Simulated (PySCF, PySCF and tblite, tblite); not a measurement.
# PhCH2CHFCH3 (C₉H₁₁F): conformers and averaged spectra, part 2 of 4

PySCF and tblite. Atoms count from 0. Earlier steps stand in the parts before.

## Step 8: Single-point energy, conformer 1: PBE0/def2-SVPD in chloroform

The job: settings as JSON, then the geometry in Å.

```
{"job": {"xc": "PBE0", "basis": "def2-SVPD", "solvent": "chloroform", "kind": "sp"}, "charge": 0, "multiplicity": 1}
C     -2.415326     0.362998    -0.705405
C     -1.944795    -0.958552    -0.148583
F     -3.039643    -1.653539     0.335176
C     -0.933756    -0.839036     0.987428
C      0.373218    -0.235352     0.555377
C      1.315607    -1.004405    -0.138997
C      2.511935    -0.444497    -0.581423
C      2.788730     0.899764    -0.335128
C      1.861571     1.676263     0.357456
C      0.665047     1.111855     0.796569
H     -2.876093     0.969690     0.089132
H     -1.573893     0.926831    -1.132107
H     -3.163397     0.199036    -1.493620
H     -1.504616    -1.570338    -0.957689
H     -0.772836    -1.852098     1.388455
H     -1.389315    -0.241590     1.793175
H      1.110339    -2.062190    -0.328559
H      3.235631    -1.063186    -1.117753
H      3.728025     1.339695    -0.678396
H      2.071703     2.729277     0.560325
H     -0.057056     1.726315     1.341516
```

Standard output:

```text
coarse grid: 17680 points
cycle   1  E = -448.4913722097  dE =  1.266e+00  |g| = 5.186e-01  |ddm| = 1.688e+01
cycle   2  E = -448.4753910080  dE =  1.598e-02  |g| = 6.342e-01  |ddm| = 3.609e+00
cycle   3  E = -448.5510623577  dE = -7.567e-02  |g| = 7.832e-02  |ddm| = 1.295e+00
cycle   4  E = -448.5520411010  dE = -9.787e-04  |g| = 3.278e-02  |ddm| = 2.485e-01
cycle   5  E = -448.5522806502  dE = -2.395e-04  |g| = 7.148e-03  |ddm| = 1.092e-01
cycle   6  E = -448.5522912363  dE = -1.059e-05  |g| = 3.484e-03  |ddm| = 3.370e-02
cycle   7  E = -448.5522944476  dE = -3.211e-06  |g| = 3.322e-04  |ddm| = 1.036e-02
final grid: 171568 points
cycle   8  E = -448.6188508857  dE = -5.669e-05  |g| = 8.831e-03  |ddm| = 3.830e-01
cycle   9  E = -448.6188443235  dE =  6.562e-06  |g| = 1.081e-02  |ddm| = 7.913e-02
cycle  10  E = -448.6188704095  dE = -2.609e-05  |g| = 1.389e-03  |ddm| = 2.816e-02
cycle  11  E = -448.6188707625  dE = -3.530e-07  |g| = 2.502e-04  |ddm| = 3.688e-03
cycle  12  E = -448.6188707738  dE = -1.132e-08  |g| = 9.618e-05  |ddm| = 1.155e-03
cycle  13  E = -448.6188707759  dE = -2.130e-09  |g| = 4.157e-05  |ddm| = 4.000e-04
cycle  14  E = -448.6188707764  dE = -4.762e-10  |g| = 4.536e-06  |ddm| = 1.694e-04
converged SCF energy = -448.6188707764
```

Run time: 29 s. Hardware: 1 thread of Arm Neoverse V2, shared host; peak memory 1.2 GiB.

In short: HOMO -7.16 eV, LUMO -0.37 eV; dipole 2.10 D.

## Step 9: Shieldings, conformer 2: wB97X-D/pcSseg-1 in chloroform

The job: settings as JSON, then the geometry in Å.

```
{"job": {"xc": "wB97X-D", "basis": "pcSseg-1", "solvent": "chloroform", "kind": "nmr", "pop": false}, "charge": 0, "multiplicity": 1}
C      3.336124     0.068683    -0.178749
C      1.904183     0.148419     0.294175
F      1.761247    -0.681213     1.394698
C      0.893331    -0.267208    -0.766670
C     -0.535818    -0.131840    -0.320696
C     -1.102130    -1.070663     0.550490
C     -2.414252    -0.929116     0.993951
C     -3.184217     0.156051     0.575578
C     -2.631525     1.098267    -0.289234
C     -1.317588     0.953176    -0.731599
H      3.512995     0.765077    -1.011470
H      4.022123     0.325458     0.640893
H      3.570894    -0.950662    -0.520601
H      1.669903     1.173149     0.636177
H      1.110813    -1.311559    -1.047964
H      1.066633     0.348490    -1.663323
H     -0.498425    -1.915719     0.888568
H     -2.840173    -1.672857     1.672110
H     -4.214705     0.265427     0.922067
H     -3.227193     1.950819    -0.625061
H     -0.891139     1.694763    -1.413813
```

Standard output:

```text
coarse grid: 17680 points
cycle   1  E = -449.1008300091  dE =  1.778e+00  |g| = 5.462e-01  |ddm| = 4.208e+00
cycle   2  E = -449.1151336641  dE = -1.430e-02  |g| = 5.717e-01  |ddm| = 8.172e-01
cycle   3  E = -449.1622514231  dE = -4.712e-02  |g| = 5.310e-02  |ddm| = 3.326e-01
cycle   4  E = -449.1627900115  dE = -5.386e-04  |g| = 2.341e-02  |ddm| = 7.026e-02
cycle   5  E = -449.1629192099  dE = -1.292e-04  |g| = 3.168e-03  |ddm| = 2.898e-02
cycle   6  E = -449.1629220131  dE = -2.803e-06  |g| = 7.583e-04  |ddm| = 4.482e-03
final grid: 171568 points
cycle   7  E = -449.2341995819  dE = -2.559e-04  |g| = 7.496e-03  |ddm| = 6.048e-02
cycle   8  E = -449.2342018295  dE = -2.248e-06  |g| = 7.712e-03  |ddm| = 1.181e-02
cycle   9  E = -449.2342101699  dE = -8.340e-06  |g| = 6.803e-04  |ddm| = 4.418e-03
cycle  10  E = -449.2342102706  dE = -1.008e-07  |g| = 3.002e-04  |ddm| = 1.440e-03
cycle  11  E = -449.2342102929  dE = -2.229e-08  |g| = 4.120e-05  |ddm| = 3.301e-04
cycle  12  E = -449.2342102938  dE = -8.192e-10  |g| = 1.255e-05  |ddm| = 1.214e-04
converged SCF energy = -449.2342102938

GIAO shielding tensors (ppm)
atom      isotropic    diamagn.    paramagn.     s11        s22        s33       span
  0 C      161.230     246.724     -85.493    143.399    155.089    185.204     41.805
  1 C       92.441     242.640    -150.199     59.712     79.278    138.333     78.621
  2 F      387.192     478.887     -91.696    382.238    385.681    393.656     11.418
  3 C      139.458     249.997    -110.539    125.882    133.761    158.731     32.848
  4 C       38.199     260.541    -222.342    -65.868      5.052    175.411    241.279
  5 C       46.268     251.943    -205.675    -64.187     35.721    167.268    231.455
  6 C       49.692     254.665    -204.973    -63.664     36.685    176.055    239.718
  7 C       51.210     254.962    -203.752    -61.221     36.956    177.895    239.116
  8 C       49.271     254.682    -205.411    -64.122     36.432    175.504    239.626
  9 C       48.942     252.302    -203.360    -58.228     43.639    161.416    219.644
 10 H       30.144      27.842       2.302     25.706     28.355     36.370     10.664
 11 H       29.637      26.635       3.002     25.758     26.934     36.221     10.463
 12 H       29.895      28.181       1.714     26.435     28.534     34.716      8.282
 13 H       27.016      31.611      -4.596     24.244     26.983     29.820      5.576
 14 H       28.594      32.430      -3.836     25.248     28.529     32.003      6.755
 15 H       28.941      33.362      -4.421     23.481     30.071     33.272      9.791
 16 H       23.742      33.508      -9.766     19.779     22.117     29.330      9.551
 17 H       23.793      29.755      -5.962     20.327     24.227     26.825      6.499
 18 H       23.852      28.451      -4.599     20.527     24.725     26.304      5.777
 19 H       23.777      29.456      -5.679     20.345     24.362     26.625      6.280
 20 H       23.926      33.325      -9.399     20.084     23.021     28.673      8.590
```

Wall time 45 s (1 thread of Arm Neoverse V2, shared host); peak memory 1.4 GiB.

In short: HOMO -8.85 eV, LUMO 1.50 eV; dipole 2.21 D.

## Step 10: Single-point energy, conformer 2: PBE0/def2-SVPD in chloroform

Changed since step 9:

```diff
@@ -1,2 +1,2 @@
-{"job": {"xc": "wB97X-D", "basis": "pcSseg-1", "solvent": "chloroform", "kind": "nmr", "pop": false}, "charge": 0, "multiplicity": 1}
+{"job": {"xc": "PBE0", "basis": "def2-SVPD", "solvent": "chloroform", "kind": "sp"}, "charge": 0, "multiplicity": 1}
 C      3.336124     0.068683    -0.178749
```

Standard output:

```text
coarse grid: 17680 points
cycle   1  E = -448.4897117472  dE =  1.267e+00  |g| = 5.219e-01  |ddm| = 1.707e+01
cycle   2  E = -448.4726778073  dE =  1.703e-02  |g| = 6.431e-01  |ddm| = 3.481e+00
cycle   3  E = -448.5506057821  dE = -7.793e-02  |g| = 7.957e-02  |ddm| = 1.246e+00
cycle   4  E = -448.5516488756  dE = -1.043e-03  |g| = 3.021e-02  |ddm| = 2.615e-01
cycle   5  E = -448.5518513243  dE = -2.024e-04  |g| = 4.388e-03  |ddm| = 1.097e-01
cycle   6  E = -448.5518540816  dE = -2.757e-06  |g| = 2.717e-03  |ddm| = 2.245e-02
final grid: 171568 points
cycle   7  E = -448.6183526547  dE = -5.428e-05  |g| = 9.722e-03  |ddm| = 4.695e-01
cycle   8  E = -448.6183340772  dE =  1.858e-05  |g| = 1.312e-02  |ddm| = 8.921e-02
cycle   9  E = -448.6183770249  dE = -4.295e-05  |g| = 1.848e-03  |ddm| = 3.875e-02
cycle  10  E = -448.6183779066  dE = -8.817e-07  |g| = 2.686e-04  |ddm| = 6.031e-03
cycle  11  E = -448.6183779220  dE = -1.544e-08  |g| = 1.268e-04  |ddm| = 1.339e-03
cycle  12  E = -448.6183779251  dE = -3.083e-09  |g| = 3.198e-05  |ddm| = 3.574e-04
cycle  13  E = -448.6183779253  dE = -2.118e-10  |g| = 4.595e-06  |ddm| = 1.362e-04
converged SCF energy = -448.6183779253
```

It took 29 s on 1 thread of Arm Neoverse V2, shared host; peak memory 1.3 GiB.

Key values: HOMO -7.08 eV, LUMO -0.27 eV; dipole 2.24 D.

## Step 11: Shieldings, conformer 3: wB97X-D/pcSseg-1 in chloroform

The job: settings as JSON, then the geometry in Å.

```
{"job": {"xc": "wB97X-D", "basis": "pcSseg-1", "solvent": "chloroform", "kind": "nmr", "pop": false}, "charge": 0, "multiplicity": 1}
C     -2.059040    -0.864359     1.076261
C     -2.076776    -0.692099    -0.424150
F     -1.623798    -1.864753    -1.011316
C     -1.234771     0.471827    -0.939765
C      0.199183     0.448120    -0.485848
C      1.084814    -0.523406    -0.971724
C      2.404824    -0.565615    -0.530326
C      2.865171     0.363104     0.403903
C      1.994279     1.334084     0.894151
C      0.672607     1.372694     0.451739
H     -2.674157    -1.728169     1.366361
H     -1.031806    -1.027487     1.433952
H     -2.460351     0.031724     1.573003
H     -3.114918    -0.548124    -0.774422
H     -1.715666     1.408934    -0.616624
H     -1.285931     0.451818    -2.041106
H      0.724981    -1.258096    -1.695358
H      3.081397    -1.330239    -0.920515
H      3.901967     0.330538     0.746977
H      2.344846     2.068087     1.624455
H     -0.005776     2.138358     0.839877
```

Standard output:

```text
coarse grid: 17680 points
cycle   1  E = -449.1012706767  dE =  1.771e+00  |g| = 5.477e-01  |ddm| = 4.203e+00
cycle   2  E = -449.1154617310  dE = -1.419e-02  |g| = 5.744e-01  |ddm| = 8.229e-01
cycle   3  E = -449.1630602991  dE = -4.760e-02  |g| = 5.327e-02  |ddm| = 3.425e-01
cycle   4  E = -449.1635948515  dE = -5.346e-04  |g| = 2.420e-02  |ddm| = 7.071e-02
cycle   5  E = -449.1637325135  dE = -1.377e-04  |g| = 3.267e-03  |ddm| = 3.012e-02
cycle   6  E = -449.1637354482  dE = -2.935e-06  |g| = 9.590e-04  |ddm| = 4.725e-03
final grid: 171568 points
cycle   7  E = -449.2340051764  dE = -2.740e-04  |g| = 7.615e-03  |ddm| = 6.248e-02
cycle   8  E = -449.2340074585  dE = -2.282e-06  |g| = 7.785e-03  |ddm| = 1.283e-02
cycle   9  E = -449.2340160648  dE = -8.606e-06  |g| = 6.968e-04  |ddm| = 4.821e-03
cycle  10  E = -449.2340161763  dE = -1.115e-07  |g| = 3.001e-04  |ddm| = 1.539e-03
cycle  11  E = -449.2340161987  dE = -2.240e-08  |g| = 4.825e-05  |ddm| = 3.306e-04
cycle  12  E = -449.2340161998  dE = -1.106e-09  |g| = 1.466e-05  |ddm| = 1.316e-04
cycle  13  E = -449.2340162000  dE = -1.137e-10  |g| = 6.714e-06  |ddm| = 3.612e-05
converged SCF energy = -449.2340162000

GIAO shielding tensors (ppm)
atom      isotropic    diamagn.    paramagn.     s11        s22        s33       span
  0 C      164.610     249.460     -84.849    148.316    164.116    181.398     33.082
  1 C       94.530     241.921    -147.391     58.435     76.236    148.919     90.484
  2 F      385.295     478.666     -93.370    341.480    392.964    421.442     79.962
  3 C      141.210     246.945    -105.736    129.735    140.934    152.961     23.226
  4 C       40.081     262.038    -221.957    -67.875     11.441    176.678    244.553
  5 C       46.663     251.727    -205.064    -63.821     35.260    168.550    232.371
  6 C       49.330     254.541    -205.210    -64.364     36.228    176.128    240.492
  7 C       51.011     254.807    -203.796    -61.570     36.718    177.885    239.454
  8 C       49.586     254.547    -204.961    -63.832     37.113    175.478    239.310
  9 C       46.901     252.501    -205.599    -63.613     44.058    160.259    223.872
 10 H       29.974      27.561       2.413     25.724     27.299     36.897     11.173
 11 H       30.559      31.998      -1.439     25.763     31.889     34.025      8.262
 12 H       30.607      30.002       0.604     25.917     28.815     37.088     11.171
 13 H       26.457      28.366      -1.910     23.557     25.658     30.155      6.598
 14 H       28.969      31.803      -2.834     24.767     28.219     33.922      9.155
 15 H       28.004      30.166      -2.162     24.877     26.232     32.903      8.026
 16 H       23.653      32.931      -9.278     19.423     22.141     29.397      9.974
 17 H       23.762      29.776      -6.013     20.332     24.192     26.763      6.431
 18 H       23.825      28.816      -4.991     20.534     24.691     26.249      5.715
 19 H       23.781      29.685      -5.904     20.380     24.365     26.597      6.217
 20 H       23.974      33.207      -9.234     20.446     22.903     28.571      8.125
```

Run time: 49 s. Hardware: 1 thread of Arm Neoverse V2, shared host; peak memory 1.3 GiB.

In short: HOMO -8.85 eV, LUMO 1.47 eV; dipole 2.14 D.

## Step 12: Single-point energy, conformer 3: PBE0/def2-SVPD in chloroform

Changed since step 11:

```diff
@@ -1,2 +1,2 @@
-{"job": {"xc": "wB97X-D", "basis": "pcSseg-1", "solvent": "chloroform", "kind": "nmr", "pop": false}, "charge": 0, "multiplicity": 1}
+{"job": {"xc": "PBE0", "basis": "def2-SVPD", "solvent": "chloroform", "kind": "sp"}, "charge": 0, "multiplicity": 1}
 C     -2.059040    -0.864359     1.076261
```

Standard output:

```text
coarse grid: 17680 points
cycle   1  E = -448.4899721904  dE =  1.261e+00  |g| = 5.237e-01  |ddm| = 1.762e+01
cycle   2  E = -448.4720305991  dE =  1.794e-02  |g| = 6.469e-01  |ddm| = 3.647e+00
cycle   3  E = -448.5512316318  dE = -7.920e-02  |g| = 7.745e-02  |ddm| = 1.342e+00
cycle   4  E = -448.5521819166  dE = -9.503e-04  |g| = 3.124e-02  |ddm| = 2.732e-01
cycle   5  E = -448.5523949762  dE = -2.131e-04  |g| = 4.501e-03  |ddm| = 1.078e-01
cycle   6  E = -448.5523980045  dE = -3.028e-06  |g| = 2.624e-03  |ddm| = 2.606e-02
final grid: 171568 points
cycle   7  E = -448.6178338215  dE = -4.895e-05  |g| = 9.941e-03  |ddm| = 4.114e-01
cycle   8  E = -448.6178130280  dE =  2.079e-05  |g| = 1.365e-02  |ddm| = 8.788e-02
cycle   9  E = -448.6178591836  dE = -4.616e-05  |g| = 1.861e-03  |ddm| = 3.955e-02
cycle  10  E = -448.6178600866  dE = -9.030e-07  |g| = 2.761e-04  |ddm| = 6.327e-03
cycle  11  E = -448.6178601038  dE = -1.714e-08  |g| = 1.205e-04  |ddm| = 1.367e-03
cycle  12  E = -448.6178601066  dE = -2.764e-09  |g| = 3.420e-05  |ddm| = 3.560e-04
cycle  13  E = -448.6178601068  dE = -2.418e-10  |g| = 5.648e-06  |ddm| = 1.533e-04
converged SCF energy = -448.6178601068
```

It took 29 s on 1 thread of Arm Neoverse V2, shared host; peak memory 1.2 GiB.

This run: HOMO -7.09 eV, LUMO -0.30 eV; dipole 2.18 D.

## Step 13: Couplings, conformer 1: B3LYP/pcJ-1+pcSseg-1

The job: settings as JSON, then the geometry in Å.

```
{"job": {"xc": "B3LYP", "basis": {"default": "pcSseg-1", "H": "pcJ-1", "F": "pcJ-1"}, "nuclei": ["H", "F", "P", "Si", "B"], "kind": "j"}, "charge": 0, "multiplicity": 1}
C     -2.415326     0.362998    -0.705405
C     -1.944795    -0.958552    -0.148583
F     -3.039643    -1.653539     0.335176
C     -0.933756    -0.839036     0.987428
C      0.373218    -0.235352     0.555377
C      1.315607    -1.004405    -0.138997
C      2.511935    -0.444497    -0.581423
C      2.788730     0.899764    -0.335128
C      1.861571     1.676263     0.357456
C      0.665047     1.111855     0.796569
H     -2.876093     0.969690     0.089132
H     -1.573893     0.926831    -1.132107
H     -3.163397     0.199036    -1.493620
H     -1.504616    -1.570338    -0.957689
H     -0.772836    -1.852098     1.388455
H     -1.389315    -0.241590     1.793175
H      1.110339    -2.062190    -0.328559
H      3.235631    -1.063186    -1.117753
H      3.728025     1.339695    -0.678396
H      2.071703     2.729277     0.560325
H     -0.057056     1.726315     1.341516
```

Standard output:

```text
coarse grid: 17680 points
cycle   1  E = -449.2421369549  dE =  1.258e+00  |g| = 6.335e-01  |ddm| = 4.009e+00
cycle   2  E = -449.2034352135  dE =  3.870e-02  |g| = 8.317e-01  |ddm| = 1.269e+00
cycle   3  E = -449.3267822189  dE = -1.233e-01  |g| = 9.745e-02  |ddm| = 7.238e-01
cycle   4  E = -449.3281876304  dE = -1.405e-03  |g| = 4.394e-02  |ddm| = 1.077e-01
cycle   5  E = -449.3285783869  dE = -3.908e-04  |g| = 1.269e-02  |ddm| = 5.173e-02
cycle   6  E = -449.3286145054  dE = -3.612e-05  |g| = 5.646e-03  |ddm| = 1.665e-02
cycle   7  E = -449.3286228446  dE = -8.339e-06  |g| = 5.906e-04  |ddm| = 5.116e-03
final grid: 171568 points
cycle   8  E = -449.4129905717  dE = -8.735e-05  |g| = 8.083e-03  |ddm| = 4.200e-02
cycle   9  E = -449.4129798491  dE =  1.072e-05  |g| = 1.123e-02  |ddm| = 1.557e-02
cycle  10  E = -449.4130049457  dE = -2.510e-05  |g| = 1.307e-03  |ddm| = 9.373e-03
cycle  11  E = -449.4130052275  dE = -2.818e-07  |g| = 3.336e-04  |ddm| = 1.301e-03
cycle  12  E = -449.4130052446  dE = -1.712e-08  |g| = 1.684e-04  |ddm| = 3.851e-04
cycle  13  E = -449.4130052522  dE = -7.625e-09  |g| = 3.729e-05  |ddm| = 1.914e-04
cycle  14  E = -449.4130052526  dE = -3.620e-10  |g| = 6.361e-06  |ddm| = 4.345e-05
converged SCF energy = -449.4130052526

Indirect spin-spin couplings (Hz)
  i      j    bonds     total        FC       PSO       DSO        SD
  2 F   10 H    3      8.693     8.024     1.191    -0.162    -0.359
  2 F   11 H    3     52.884    54.315     0.663    -1.944    -0.150
  2 F   12 H    3      8.203     7.342     1.431    -0.129    -0.441
  2 F   13 H    2     54.247    49.993     8.514    -0.831    -3.429
  2 F   14 H    3      9.930     9.449     0.839     0.315    -0.673
  2 F   15 H    3      5.112     4.500     0.999     0.042    -0.429
  2 F   16 H    5      0.369     0.242     0.425    -0.212    -0.086
  2 F   17 H    6      0.163     0.202     0.583    -0.642     0.020
  2 F   19 H    6      0.299     0.337     0.692    -0.723    -0.008
  2 F   20 H    5      0.634     0.567     0.648    -0.490    -0.091
 10 H   11 H    2    -14.630   -14.562     2.055    -2.123         -
 10 H   12 H    2    -13.267   -13.167     2.153    -2.253         -
 10 H   13 H    3     13.585    14.019     2.226    -2.659         -
 10 H   14 H    4     -0.578    -0.375     1.194    -1.397         -
 10 H   20 H    6      0.290     0.078    -1.115     1.327         -
 11 H   12 H    2    -14.944   -14.858     2.194    -2.279         -
 11 H   13 H    3      1.721     1.758    -0.016    -0.021         -
 11 H   14 H    4     -0.197     0.045     1.308    -1.550         -
 11 H   15 H    4     -0.289    -0.197     0.250    -0.341         -
 11 H   20 H    6      0.261     0.079    -0.973     1.155         -
 12 H   13 H    3      4.775     4.846     0.055    -0.126         -
 12 H   14 H    4      2.102     2.342     1.510    -1.750         -
 12 H   15 H    4     -0.493    -0.285     1.222    -1.430         -
 13 H   14 H    3      4.816     4.796    -0.065     0.085         -
 13 H   15 H    3     11.886    12.276     2.161    -2.551         -
 13 H   16 H    5      0.298    -0.022    -1.677     1.997         -
 13 H   19 H    6     -0.199    -0.053     0.648    -0.794         -
 14 H   15 H    2    -13.403   -13.462     1.557    -1.498         -
 14 H   16 H    4     -0.616    -0.848    -1.352     1.584         -
 14 H   17 H    5      0.193     0.306     0.583    -0.695         -
 14 H   18 H    6     -0.820    -0.635     0.843    -1.028         -
 14 H   19 H    5      0.297     0.488     0.972    -1.162         -
 14 H   20 H    4     -0.829    -0.662     0.969    -1.136         -
 15 H   16 H    4     -0.398    -0.202     1.194    -1.390         -
 15 H   17 H    5      0.200     0.400     1.029    -1.228         -
 15 H   18 H    6     -0.369    -0.182     0.854    -1.041         -
 15 H   20 H    4     -0.204    -0.525    -1.752     2.073         -
 16 H   17 H    3      8.561     8.773     0.018    -0.230         -
 16 H   18 H    4      0.772     1.081     1.435    -1.744         -
 16 H   19 H    5      0.373     0.692     1.449    -1.768         -
 16 H   20 H    4      1.508     1.826     1.505    -1.823         -
 17 H   18 H    3      8.271     8.506     0.180    -0.415         -
 17 H   19 H    4      0.906     1.228     1.492    -1.814         -
 17 H   20 H    5      0.362     0.680     1.450    -1.767         -
 18 H   19 H    3      8.326     8.563     0.178    -0.415         -
 18 H   20 H    4      0.794     1.102     1.434    -1.742         -
 19 H   20 H    3      8.489     8.695     0.020    -0.225         -
```

It took 91 s on 1 thread of Arm Neoverse V2, shared host; peak memory 1.5 GiB.

Key values: HOMO -6.98 eV, LUMO -0.57 eV; dipole 1.81 D.

[end of part 2 of 4]
